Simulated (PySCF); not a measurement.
# GaF (SMILES [F][Ga]) at 6 levels

Wanted: a comparison of 6 runs (B3LYP/6-31G*, B3LYP/def2-TZVPPD, CAM-B3LYP/def2-TZVPPD, PBE/def2-TZVPPD, SVWN5/def2-TZVPPD, wB97M-V/def2-TZVPPD) of GaF. The job is set up through a Python script.

The calculation is run with PySCF 2.14.0.

## (1) The molecule

The species is GaF (2 atoms), meant as a singlet with charge 0. As SMILES, `[F][Ga]`. The F1–Ga2 distance was set to 3.958 Å, away from the relaxed value.

## (2) A single-point energy at B3LYP/6-31G(d) (spherical functions) (run 1)

The input, input.py:

```python
from pyscf import gto, dft

mol = gto.Mole()
mol.atom = [
    ('F', (0.000000, 0.000000, -2.158950)),
    ('Ga', (0.000000, 0.000000, 1.799150)),
]
mol.max_memory = 1860
mol.verbose = 4
mol.basis = '6-31g*'
mol.charge = 0
mol.build()

mf = dft.RKS(mol, xc='b3lyp')
mf.grids.level = 5
mf.conv_tol = 1e-10
mf.kernel()
if not mf.converged:
    mf = mf.newton().run(mf.mo_coeff, mf.mo_occ)

e_tot = mf.e_tot
print('E(%s) = %.9f' % ('B3LYP', e_tot))
```

Run with:

```
$ OMP_NUM_THREADS=1 python input.py
```

The log of the run:

```text
PySCF version 2.14.0

[... 116 lines left out ...]
converged SCF energy = -2024.33121021173
E(B3LYP) = -2024.331210212
```

Run time: 6 s. Hardware: 1 thread of Intel Xeon 6975P-C (Granite Rapids), shared host; peak memory 0.25 GiB.

## (3) The energy at B3LYP/def2-TZVPPD (run 2)

The input, calc.py:

```python
from pyscf import gto, dft

mol = gto.M(
    atom='''
F      0.000000     0.000000    -4.079824
Ga     0.000000     0.000000     3.399901
''',
    verbose=3,
    max_memory=1860,
    basis='def2-tzvppd',
    charge=0,
    unit='bohr',
)

calc0 = dft.RKS(mol)
calc0.xc = 'b3lyp'
calc0.conv_tol = 1e-10
calc0.grids.level = 5
calc0.kernel()
if not calc0.converged:
    calc0 = calc0.newton().run(calc0.mo_coeff, calc0.mo_occ)

etot = calc0.e_tot
print('Final energy', etot)
```

Run with:

```
$ OMP_NUM_THREADS=1 python calc.py
```

The log of the run:

```text
converged SCF energy = -2024.69656289124
Final energy -2024.6965628912355
```

Run time: 11 s. Hardware: 1 thread of Intel Xeon 6975P-C (Granite Rapids), shared host; peak memory 0.44 GiB.

Runs 3 to 5 aren't shown in full; the table further down has their settings and results.

## (4) A single-point energy at wB97M-V/def2-TZVPPD (run 6)

The input, job.py:

```python
from pyscf import gto, dft

molecule = gto.Mole()
molecule.atom = '''
F      0.000000     0.000000    -2.158950
Ga     0.000000     0.000000     1.799150
'''
molecule.charge = 0
molecule.max_memory = 1860
molecule.basis = 'def2-tzvppd'
molecule.verbose = 4
molecule.spin = 0
molecule.build()

ks = dft.RKS(molecule)
ks.xc = 'wb97m-v'
ks.conv_tol = 1e-10
ks.nlcgrids.level = 1
ks.grids.level = 5
ks.kernel()
if not ks.converged:
    ks = ks.newton().run(ks.mo_coeff, ks.mo_occ)

e_tot = ks.e_tot
print(f'total energy: {e_tot:.8f} hartree')
```

Run with:

```
$ OMP_NUM_THREADS=1 python job.py
```

The log of the run:

```text
PySCF version 2.14.0

[... 92 lines left out ...]
converged SCF energy = -2024.50497931376
total energy: -2024.50497931 hartree
```

Wall time 24 s (1 thread of Intel Xeon 6975P-C (Granite Rapids), shared host); peak memory 0.48 GiB.

## (5) Overview of the runs

```
run                               level  nlc grid   energy (Eh)  dipole moment (D)  HOMO energy (eV)  LUMO energy (eV)  wall time
  1  B3LYP/6-31G* (spherical functions)         –  -2024.331210               9.90             -5.02             -3.74        6 s
  2                   B3LYP/def2-TZVPPD         –  -2024.696563              13.49             -5.53             -4.21       11 s
  3               CAM-B3LYP/def2-TZVPPD         –  -2024.729439              15.03             -6.66             -3.27       12 s
  4                     PBE/def2-TZVPPD         –  -2024.268817              11.70             -4.69             -4.41    2.1 min
  5                   SVWN5/def2-TZVPPD         –  -2020.988947              11.74             -4.89             -4.61       23 s
  6                 wB97M-V/def2-TZVPPD         1  -2024.504979              15.56             -7.38             -2.45       24 s
```

## (6) Outcome

| quantity | value |
| --- | --- |
| run 6: total energy | -2024.50498 Eh |
| run 6: dipole moment | 15.56 D |
| run 6: HOMO energy | -7.38 eV |
| run 6: LUMO energy | -2.45 eV |
| run 6: HOMO–LUMO gap | 4.93 eV |

**Reading.** The dipole moment runs from 9.90 D (B3LYP/6-31G*) to 15.56 D (wB97M-V/def2-TZVPPD). The two ends differ in method and basis. The HOMO–LUMO gap runs from 0.28 eV (SVWN5/def2-TZVPPD) to 4.93 eV (wB97M-V/def2-TZVPPD). Totals of different functionals can't be ranked against each other. All runs together took 3.4 min, the longest 2.1 min.
